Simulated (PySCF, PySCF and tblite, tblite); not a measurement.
# C₇H₁₂O: conformers and averaged spectra, part 2 of 4

PySCF and tblite. Atoms count from 0.

### Step 9. Single-point energy, conformer 1: PBE0/def2-SVPD in chloroform

What the job is given:

```
{"job": {"xc": "PBE0", "basis": "def2-SVPD", "solvent": "chloroform", "kind": "sp"}, "charge": 0, "multiplicity": 1}
O      3.247501     0.204393    -0.466591
C      2.481290    -0.489111     0.146499
C      1.034757    -0.162320     0.405371
C      0.137304    -1.310959    -0.075309
C     -1.333931    -1.010320     0.188749
C     -1.750090     0.324139    -0.421633
C     -0.859260     1.462132     0.066256
C      0.614313     1.172575    -0.194324
H      2.817044    -1.473332     0.572748
H      0.937184    -0.116638     1.510475
H      0.293209    -1.451224    -1.160542
H      0.433759    -2.256629     0.408709
H     -1.960961    -1.827326    -0.203184
H     -1.505976    -0.981599     1.280126
H     -2.806781     0.536005    -0.192096
H     -1.679120     0.255381    -1.522473
H     -1.017046     1.606257     1.150894
H     -1.149267     2.409863    -0.415020
H      0.806605     1.142235    -1.280954
H      1.254317     1.977161     0.199264
```

The program printed:

```text
coarse grid: 16128 points
cycle   1  E = -348.3810108664  dE =  9.114e-01  |g| = 7.419e-01  |ddm| = 6.490e+00
cycle   2  E = -348.1000222407  dE =  2.810e-01  |g| = 1.412e+00  |ddm| = 2.976e+00
cycle   3  E = -348.4971713698  dE = -3.971e-01  |g| = 1.324e-01  |ddm| = 2.084e+00
cycle   4  E = -348.5007434426  dE = -3.572e-03  |g| = 6.066e-02  |ddm| = 2.770e-01
cycle   5  E = -348.5016100778  dE = -8.666e-04  |g| = 9.511e-03  |ddm| = 1.282e-01
cycle   6  E = -348.5016305656  dE = -2.049e-05  |g| = 2.509e-03  |ddm| = 3.723e-02
cycle   7  E = -348.5016319058  dE = -1.340e-06  |g| = 6.889e-04  |ddm| = 4.882e-03
final grid: 154128 points
cycle   8  E = -348.5612783284  dE = -3.962e-05  |g| = 1.211e-02  |ddm| = 2.046e-01
cycle   9  E = -348.5612176780  dE =  6.065e-05  |g| = 2.118e-02  |ddm| = 4.457e-02
cycle  10  E = -348.5613101507  dE = -9.247e-05  |g| = 2.252e-03  |ddm| = 2.768e-02
cycle  11  E = -348.5613112568  dE = -1.106e-06  |g| = 3.152e-04  |ddm| = 3.106e-03
cycle  12  E = -348.5613112790  dE = -2.224e-08  |g| = 7.821e-05  |ddm| = 1.222e-03
cycle  13  E = -348.5613112804  dE = -1.331e-09  |g| = 2.651e-05  |ddm| = 2.489e-04
cycle  14  E = -348.5613112805  dE = -1.688e-10  |g| = 3.573e-06  |ddm| = 5.820e-05
converged SCF energy = -348.5613112805
```

Wall time 38 s (1 thread of Intel Xeon Platinum 8259CL at 2.50GHz, shared host); peak memory 1 GiB.

Key values: HOMO -7.40 eV, LUMO -0.70 eV; dipole 3.65 D.

### Step 10. Shieldings, conformer 2: wB97X-D/pcSseg-1 in chloroform

What the job is given:

```
{"job": {"xc": "wB97X-D", "basis": "pcSseg-1", "solvent": "chloroform", "kind": "nmr", "pop": false}, "charge": 0, "multiplicity": 1}
O      2.165692     0.547849    -1.635119
C      2.061883     0.202316    -0.488759
C      0.979846     0.645213     0.467170
C      0.434530    -0.548471     1.260588
C     -0.459541    -1.434885     0.399556
C     -1.584569    -0.630081    -0.243282
C     -1.034611     0.534591    -1.060570
C     -0.128371     1.434994    -0.225001
H      2.820903    -0.489995    -0.030410
H      1.518104     1.304225     1.177652
H      1.268017    -1.132418     1.687146
H     -0.143902    -0.165086     2.117873
H      0.146942    -1.908107    -0.394447
H     -0.868161    -2.258979     1.005912
H     -2.249137    -0.242036     0.550324
H     -2.206960    -1.282324    -0.876566
H     -1.859122     1.127640    -1.487061
H     -0.458966     0.144097    -1.916039
H      0.319873     2.214716    -0.858955
H     -0.727598     1.947420     0.546953
```

The program printed:

```text
coarse grid: 16128 points
cycle   1  E = -348.8529787845  dE =  1.338e+00  |g| = 7.986e-01  |ddm| = 3.846e+00
cycle   2  E = -348.7398574537  dE =  1.131e-01  |g| = 1.175e+00  |ddm| = 1.428e+00
cycle   3  E = -348.9821561638  dE = -2.423e-01  |g| = 5.407e-02  |ddm| = 8.904e-01
cycle   4  E = -348.9827332108  dE = -5.770e-04  |g| = 3.833e-02  |ddm| = 7.534e-02
cycle   5  E = -348.9830837394  dE = -3.505e-04  |g| = 5.957e-03  |ddm| = 3.782e-02
cycle   6  E = -348.9830952566  dE = -1.152e-05  |g| = 1.502e-03  |ddm| = 1.044e-02
cycle   7  E = -348.9830963698  dE = -1.113e-06  |g| = 4.126e-04  |ddm| = 4.752e-03
final grid: 154128 points
cycle   8  E = -349.0456796293  dE = -3.148e-04  |g| = 4.520e-03  |ddm| = 5.448e-02
cycle   9  E = -349.0456847325  dE = -5.103e-06  |g| = 2.540e-03  |ddm| = 1.031e-02
cycle  10  E = -349.0456860569  dE = -1.324e-06  |g| = 9.243e-04  |ddm| = 2.399e-03
cycle  11  E = -349.0456862578  dE = -2.010e-07  |g| = 3.080e-04  |ddm| = 1.423e-03
cycle  12  E = -349.0456862749  dE = -1.702e-08  |g| = 1.062e-04  |ddm| = 2.512e-04
cycle  13  E = -349.0456862775  dE = -2.622e-09  |g| = 1.865e-05  |ddm| = 1.844e-04
cycle  14  E = -349.0456862776  dE = -1.310e-10  |g| = 8.522e-06  |ddm| = 3.988e-05
converged SCF energy = -349.0456862776

GIAO shielding tensors (ppm)
atom      isotropic    diamagn.    paramagn.     s11        s22        s33       span
  0 O     -322.705     402.046    -724.750   -915.020   -426.758    373.664   1288.684
  1 C      -31.237     248.427    -279.664   -126.023    -50.921     83.232    209.256
  2 C      134.718     252.078    -117.361    104.864    140.585    158.704     53.840
  3 C      157.470     247.599     -90.129    152.692    158.502    161.216      8.525
  4 C      159.143     247.279     -88.136    155.666    160.173    161.590      5.925
  5 C      157.432     246.645     -89.214    153.449    158.666    160.181      6.733
  6 C      161.388     246.754     -85.365    155.457    161.505    167.202     11.745
  7 C      160.400     246.502     -86.102    153.526    159.805    167.869     14.342
  8 H       21.640      27.896      -6.256     19.124     19.981     25.815      6.691
  9 H       29.257      30.869      -1.613     24.595     28.035     35.140     10.545
 10 H       29.273      30.711      -1.438     24.589     27.297     35.934     11.344
 11 H       29.815      31.093      -1.278     26.478     27.519     35.448      8.970
 12 H       30.511      31.005      -0.494     27.122     28.753     35.659      8.538
 13 H       29.926      29.449       0.478     24.873     27.863     37.043     12.169
 14 H       30.295      30.397      -0.103     26.479     28.382     36.023      9.544
 15 H       29.914      29.245       0.669     25.049     27.683     37.011     11.963
 16 H       30.092      29.455       0.638     25.107     27.906     37.264     12.157
 17 H       30.103      31.288      -1.185     25.870     29.119     35.321      9.451
 18 H       29.340      30.604      -1.264     25.802     26.553     35.665      9.863
 19 H       30.242      30.877      -0.634     26.308     28.109     36.311     10.003
```

It took 55 s on 1 thread of Intel Xeon Platinum 8259CL at 2.50GHz, shared host; peak memory 1.3 GiB.

This run: HOMO -9.25 eV, LUMO 1.28 eV; dipole 3.33 D.

### Step 11. Single-point energy, conformer 2: PBE0/def2-SVPD in chloroform

The job, as its differences from that of step 10:

```diff
@@ -1,2 +1,2 @@
-{"job": {"xc": "wB97X-D", "basis": "pcSseg-1", "solvent": "chloroform", "kind": "nmr", "pop": false}, "charge": 0, "multiplicity": 1}
+{"job": {"xc": "PBE0", "basis": "def2-SVPD", "solvent": "chloroform", "kind": "sp"}, "charge": 0, "multiplicity": 1}
 O      2.165692     0.547849    -1.635119
```

The program printed:

```text
coarse grid: 16128 points
cycle   1  E = -348.3787135224  dE =  9.093e-01  |g| = 7.438e-01  |ddm| = 6.415e+00
cycle   2  E = -348.0956425874  dE =  2.831e-01  |g| = 1.416e+00  |ddm| = 2.824e+00
cycle   3  E = -348.4953614377  dE = -3.997e-01  |g| = 1.376e-01  |ddm| = 1.948e+00
cycle   4  E = -348.4991993689  dE = -3.838e-03  |g| = 6.241e-02  |ddm| = 2.663e-01
cycle   5  E = -348.5001153994  dE = -9.160e-04  |g| = 8.512e-03  |ddm| = 1.298e-01
cycle   6  E = -348.5001317621  dE = -1.636e-05  |g| = 1.767e-03  |ddm| = 3.498e-02
cycle   7  E = -348.5001323500  dE = -5.879e-07  |g| = 6.647e-04  |ddm| = 3.857e-03
final grid: 154128 points
cycle   8  E = -348.5597815330  dE = -5.143e-05  |g| = 1.143e-02  |ddm| = 2.019e-01
cycle   9  E = -348.5597286333  dE =  5.290e-05  |g| = 1.983e-02  |ddm| = 4.086e-02
cycle  10  E = -348.5598102518  dE = -8.162e-05  |g| = 2.227e-03  |ddm| = 2.557e-02
cycle  11  E = -348.5598113013  dE = -1.049e-06  |g| = 3.857e-04  |ddm| = 2.973e-03
cycle  12  E = -348.5598113350  dE = -3.372e-08  |g| = 6.875e-05  |ddm| = 1.335e-03
cycle  13  E = -348.5598113360  dE = -9.998e-10  |g| = 2.560e-05  |ddm| = 3.099e-04
converged SCF energy = -348.5598113360
```

Wall time 31 s (1 thread of Intel Xeon Platinum 8259CL at 2.50GHz, shared host); peak memory 1 GiB.

This run: HOMO -7.38 eV, LUMO -0.74 eV; dipole 3.44 D.

### Step 12. Shieldings, conformer 3: wB97X-D/pcSseg-1 in chloroform

What the job is given:

```
{"job": {"xc": "wB97X-D", "basis": "pcSseg-1", "solvent": "chloroform", "kind": "nmr", "pop": false}, "charge": 0, "multiplicity": 1}
O      3.381447    -0.575635    -0.857957
C      2.414044    -0.713249    -0.159662
C      1.067051    -0.088394    -0.401242
C      0.690977     0.825718     0.771250
C     -0.705905     1.412693     0.602064
C     -1.752548     0.322691     0.400902
C     -1.387015    -0.585265    -0.767678
C      0.007342    -1.179172    -0.601962
H      2.462550    -1.351117     0.766630
H      1.156721     0.511623    -1.322984
H      0.729932     0.239943     1.708811
H      1.437849     1.629677     0.872893
H     -0.959128     2.035582     1.475046
H     -0.709585     2.087402    -0.272884
H     -2.746976     0.770114     0.242892
H     -1.827253    -0.283642     1.322171
H     -1.421737    -0.003203    -1.705966
H     -2.128095    -1.393430    -0.876277
H      0.015548    -1.852635     0.275571
H      0.269628    -1.799021    -1.474655
```

The program printed:

```text
coarse grid: 16128 points
cycle   1  E = -348.8535914243  dE =  1.331e+00  |g| = 7.941e-01  |ddm| = 3.849e+00
cycle   2  E = -348.7428178344  dE =  1.108e-01  |g| = 1.167e+00  |ddm| = 1.327e+00
cycle   3  E = -348.9806462777  dE = -2.378e-01  |g| = 5.095e-02  |ddm| = 8.144e-01
cycle   4  E = -348.9811906217  dE = -5.443e-04  |g| = 3.645e-02  |ddm| = 7.073e-02
cycle   5  E = -348.9815086002  dE = -3.180e-04  |g| = 6.313e-03  |ddm| = 3.497e-02
cycle   6  E = -348.9815212747  dE = -1.267e-05  |g| = 1.732e-03  |ddm| = 1.001e-02
cycle   7  E = -348.9815225294  dE = -1.255e-06  |g| = 5.988e-04  |ddm| = 4.599e-03
final grid: 154128 points
cycle   8  E = -349.0452406981  dE = -2.713e-04  |g| = 4.323e-03  |ddm| = 5.276e-02
cycle   9  E = -349.0452450455  dE = -4.347e-06  |g| = 3.078e-03  |ddm| = 1.107e-02
cycle  10  E = -349.0452469919  dE = -1.946e-06  |g| = 8.502e-04  |ddm| = 2.507e-03
cycle  11  E = -349.0452471410  dE = -1.492e-07  |g| = 4.467e-04  |ddm| = 1.617e-03
cycle  12  E = -349.0452471799  dE = -3.890e-08  |g| = 6.561e-05  |ddm| = 3.198e-04
cycle  13  E = -349.0452471815  dE = -1.600e-09  |g| = 1.595e-05  |ddm| = 1.895e-04
cycle  14  E = -349.0452471816  dE = -1.138e-10  |g| = 5.320e-06  |ddm| = 3.425e-05
converged SCF energy = -349.0452471816

GIAO shielding tensors (ppm)
atom      isotropic    diamagn.    paramagn.     s11        s22        s33       span
  0 O     -317.862     397.074    -714.937   -890.228   -407.229    343.871   1234.099
  1 C      -30.135     248.955    -279.090   -126.305    -45.878     81.778    208.083
  2 C      131.355     248.903    -117.548    111.118    117.694    165.254     54.135
  3 C      158.495     247.670     -89.176    154.458    158.716    162.311      7.853
  4 C      158.942     245.756     -86.814    154.062    160.581    162.182      8.120
  5 C      157.877     246.598     -88.721    153.382    158.178    162.072      8.691
  6 C      158.928     245.773     -86.845    154.071    160.542    162.171      8.100
  7 C      158.487     247.663     -89.176    154.508    158.677    162.277      7.770
  8 H       22.009      27.680      -5.672     18.994     20.744     26.288      7.294
  9 H       29.685      32.878      -3.193     27.522     27.577     33.955      6.432
 10 H       30.092      31.292      -1.200     26.885     27.822     35.570      8.685
 11 H       29.960      30.366      -0.406     25.224     27.969     36.685     11.461
 12 H       29.689      29.027       0.662     24.889     27.434     36.744     11.855
 13 H       30.147      30.429      -0.282     26.333     28.001     36.106      9.773
 14 H       29.813      28.760       1.053     25.123     27.442     36.874     11.751
 15 H       30.230      30.219       0.010     26.627     28.046     36.016      9.388
 16 H       30.152      30.439      -0.288     26.337     28.010     36.108      9.771
 17 H       29.691      29.034       0.657     24.891     27.435     36.746     11.855
 18 H       30.098      31.286      -1.188     26.891     27.840     35.564      8.674
 19 H       29.964      30.368      -0.404     25.218     27.984     36.689     11.471
```

Run time: 53 s. Hardware: 1 thread of Intel Xeon Platinum 8259CL at 2.50GHz, shared host; peak memory 1.2 GiB.

Key values: HOMO -9.19 eV, LUMO 1.28 eV; dipole 3.73 D.

### Step 13. Single-point energy, conformer 3: PBE0/def2-SVPD in chloroform

The job, as its differences from that of step 12:

```diff
@@ -1,2 +1,2 @@
-{"job": {"xc": "wB97X-D", "basis": "pcSseg-1", "solvent": "chloroform", "kind": "nmr", "pop": false}, "charge": 0, "multiplicity": 1}
+{"job": {"xc": "PBE0", "basis": "def2-SVPD", "solvent": "chloroform", "kind": "sp"}, "charge": 0, "multiplicity": 1}
 O      3.381447    -0.575635    -0.857957
```

The program printed:

```text
coarse grid: 16128 points
cycle   1  E = -348.3825367020  dE =  9.004e-01  |g| = 7.361e-01  |ddm| = 6.491e+00
cycle   2  E = -348.1098602959  dE =  2.727e-01  |g| = 1.398e+00  |ddm| = 3.261e+00
cycle   3  E = -348.4957895415  dE = -3.859e-01  |g| = 1.355e-01  |ddm| = 2.278e+00
cycle   4  E = -348.4996160826  dE = -3.827e-03  |g| = 5.987e-02  |ddm| = 2.954e-01
cycle   5  E = -348.5004601669  dE = -8.441e-04  |g| = 9.731e-03  |ddm| = 1.355e-01
cycle   6  E = -348.5004816771  dE = -2.151e-05  |g| = 2.586e-03  |ddm| = 3.766e-02
cycle   7  E = -348.5004830942  dE = -1.417e-06  |g| = 6.961e-04  |ddm| = 5.153e-03
final grid: 154128 points
cycle   8  E = -348.5608737114  dE = -5.800e-05  |g| = 1.180e-02  |ddm| = 2.268e-01
cycle   9  E = -348.5608171560  dE =  5.656e-05  |g| = 2.045e-02  |ddm| = 4.856e-02
cycle  10  E = -348.5609043372  dE = -8.718e-05  |g| = 2.336e-03  |ddm| = 2.963e-02
cycle  11  E = -348.5609054800  dE = -1.143e-06  |g| = 4.061e-04  |ddm| = 3.344e-03
cycle  12  E = -348.5609055175  dE = -3.750e-08  |g| = 8.964e-05  |ddm| = 1.440e-03
cycle  13  E = -348.5609055193  dE = -1.776e-09  |g| = 2.934e-05  |ddm| = 3.305e-04
cycle  14  E = -348.5609055195  dE = -2.098e-10  |g| = 3.473e-06  |ddm| = 7.067e-05
converged SCF energy = -348.5609055195
```

Run time: 34 s. Hardware: 1 thread of Intel Xeon Platinum 8259CL at 2.50GHz, shared host; peak memory 1 GiB.

This run: HOMO -7.36 eV, LUMO -0.75 eV; dipole 3.92 D.

### Step 14. Shieldings, conformer 4: wB97X-D/pcSseg-1 in chloroform

What the job is given:

```
{"job": {"xc": "wB97X-D", "basis": "pcSseg-1", "solvent": "chloroform", "kind": "nmr", "pop": false}, "charge": 0, "multiplicity": 1}
O      3.223750    -0.144058    -0.722003
C      2.037485     0.051938    -0.678060
C      1.133511    -0.468537     0.411388
C      0.074401    -1.430672    -0.153606
C     -1.028225    -0.724113    -0.938296
C     -1.677103     0.382152    -0.114023
C     -0.639574     1.379424     0.388912
C      0.465224     0.683938     1.180419
H      1.540180     0.656092    -1.482817
H      1.800967    -1.021187     1.091127
H      0.559767    -2.204742    -0.770577
H     -0.380613    -1.961402     0.701341
H     -0.617461    -0.293145    -1.868312
H     -1.783692    -1.460558    -1.256460
H     -2.194109    -0.069170     0.752447
H     -2.452267     0.897524    -0.703607
H     -1.117153     2.146945     1.019051
H     -0.208021     1.921691    -0.470839
H      1.227498     1.409682     1.508629
H      0.030284     0.258879     2.102254
```

The program printed:

```text
coarse grid: 16128 points
cycle   1  E = -348.8496439906  dE =  1.317e+00  |g| = 7.976e-01  |ddm| = 3.830e+00
cycle   2  E = -348.7391083046  dE =  1.105e-01  |g| = 1.170e+00  |ddm| = 1.267e+00
cycle   3  E = -348.9779589484  dE = -2.389e-01  |g| = 5.558e-02  |ddm| = 7.745e-01
cycle   4  E = -348.9785803729  dE = -6.214e-04  |g| = 3.880e-02  |ddm| = 7.554e-02
cycle   5  E = -348.9789425259  dE = -3.622e-04  |g| = 6.082e-03  |ddm| = 3.660e-02
cycle   6  E = -348.9789544529  dE = -1.193e-05  |g| = 1.627e-03  |ddm| = 9.706e-03
cycle   7  E = -348.9789555979  dE = -1.145e-06  |g| = 5.736e-04  |ddm| = 4.283e-03
final grid: 154128 points
cycle   8  E = -349.0415821976  dE = -3.465e-04  |g| = 4.779e-03  |ddm| = 5.567e-02
cycle   9  E = -349.0415877291  dE = -5.532e-06  |g| = 2.486e-03  |ddm| = 1.017e-02
cycle  10  E = -349.0415888808  dE = -1.152e-06  |g| = 1.177e-03  |ddm| = 2.401e-03
cycle  11  E = -349.0415891348  dE = -2.540e-07  |g| = 4.557e-04  |ddm| = 1.434e-03
cycle  12  E = -349.0415891733  dE = -3.852e-08  |g| = 8.296e-05  |ddm| = 3.334e-04
cycle  13  E = -349.0415891754  dE = -2.093e-09  |g| = 2.016e-05  |ddm| = 1.740e-04
cycle  14  E = -349.0415891756  dE = -1.611e-10  |g| = 7.601e-06  |ddm| = 4.593e-05
converged SCF energy = -349.0415891756

GIAO shielding tensors (ppm)
atom      isotropic    diamagn.    paramagn.     s11        s22        s33       span
  0 O     -338.134     397.306    -735.440   -958.937   -412.444    356.979   1315.916
  1 C      -32.740     251.324    -284.064   -133.505    -65.256    100.541    234.046
  2 C      135.911     248.310    -112.399    120.783    121.852    165.097     44.314
  3 C      155.951     246.053     -90.102    150.237    156.239    161.377     11.140
  4 C      161.071     246.515     -85.444    154.894    160.651    167.668     12.774
  5 C      156.863     246.391     -89.528    152.078    157.876    160.633      8.556
  6 C      161.083     246.522     -85.439    154.895    160.663    167.692     12.797
  7 C      156.017     246.050     -90.033    150.278    156.291    161.482     11.203
  8 H       21.063      29.269      -8.205     18.325     19.124     25.741      7.416
  9 H       29.517      31.786      -2.269     26.662     27.319     34.569      7.907
 10 H       29.666      29.858      -0.192     24.963     28.060     35.974     11.011
 11 H       29.832      30.533      -0.702     25.788     28.126     35.581      9.793
 12 H       29.641      30.457      -0.816     26.132     27.400     35.392      9.260
 13 H       29.857      29.015       0.842     24.957     27.687     36.925     11.968
 14 H       30.044      30.075      -0.031     26.467     28.115     35.551      9.085
 15 H       29.589      28.920       0.669     24.969     27.431     36.366     11.397
 16 H       29.855      29.013       0.842     24.956     27.688     36.921     11.964
 17 H       29.637      30.458      -0.821     26.123     27.398     35.391      9.268
 18 H       29.667      29.855      -0.188     24.964     28.056     35.981     11.017
 19 H       29.831      30.529      -0.697     25.785     28.125     35.584      9.799
```

It took 54 s on 1 thread of Intel Xeon Platinum 8259CL at 2.50GHz, shared host; peak memory 1.3 GiB.

This run: HOMO -9.12 eV, LUMO 1.24 eV; dipole 3.75 D.

### Step 15. Single-point energy, conformer 4: PBE0/def2-SVPD in chloroform

The job, as its differences from that of step 14:

```diff
@@ -1,2 +1,2 @@
-{"job": {"xc": "wB97X-D", "basis": "pcSseg-1", "solvent": "chloroform", "kind": "nmr", "pop": false}, "charge": 0, "multiplicity": 1}
+{"job": {"xc": "PBE0", "basis": "def2-SVPD", "solvent": "chloroform", "kind": "sp"}, "charge": 0, "multiplicity": 1}
 O      3.223750    -0.144058    -0.722003
```

The program printed:

```text
coarse grid: 16128 points
cycle   1  E = -348.3787495546  dE =  8.894e-01  |g| = 7.362e-01  |ddm| = 6.538e+00
cycle   2  E = -348.1100161215  dE =  2.687e-01  |g| = 1.390e+00  |ddm| = 2.993e+00
cycle   3  E = -348.4917694890  dE = -3.818e-01  |g| = 1.426e-01  |ddm| = 2.056e+00
cycle   4  E = -348.4960547477  dE = -4.285e-03  |g| = 5.985e-02  |ddm| = 2.904e-01
cycle   5  E = -348.4969033394  dE = -8.486e-04  |g| = 8.476e-03  |ddm| = 1.298e-01
cycle   6  E = -348.4969192093  dE = -1.587e-05  |g| = 2.210e-03  |ddm| = 3.187e-02
cycle   7  E = -348.4969201909  dE = -9.816e-07  |g| = 7.183e-04  |ddm| = 4.581e-03
final grid: 154128 points
cycle   8  E = -348.5571345926  dE = -7.389e-05  |g| = 1.143e-02  |ddm| = 2.559e-01
cycle   9  E = -348.5570789998  dE =  5.559e-05  |g| = 2.018e-02  |ddm| = 4.619e-02
cycle  10  E = -348.5571630596  dE = -8.406e-05  |g| = 2.161e-03  |ddm| = 2.832e-02
cycle  11  E = -348.5571640307  dE = -9.711e-07  |g| = 4.623e-04  |ddm| = 3.317e-03
cycle  12  E = -348.5571640801  dE = -4.936e-08  |g| = 9.393e-05  |ddm| = 1.455e-03
cycle  13  E = -348.5571640821  dE = -1.977e-09  |g| = 2.777e-05  |ddm| = 4.205e-04
cycle  14  E = -348.5571640822  dE = -1.867e-10  |g| = 4.137e-06  |ddm| = 6.011e-05
converged SCF energy = -348.5571640822
```

Run time: 35 s. Hardware: 1 thread of Intel Xeon Platinum 8259CL at 2.50GHz, shared host; peak memory 1 GiB.

In short: HOMO -7.28 eV, LUMO -0.78 eV; dipole 3.94 D.

[end of part 2 of 4]
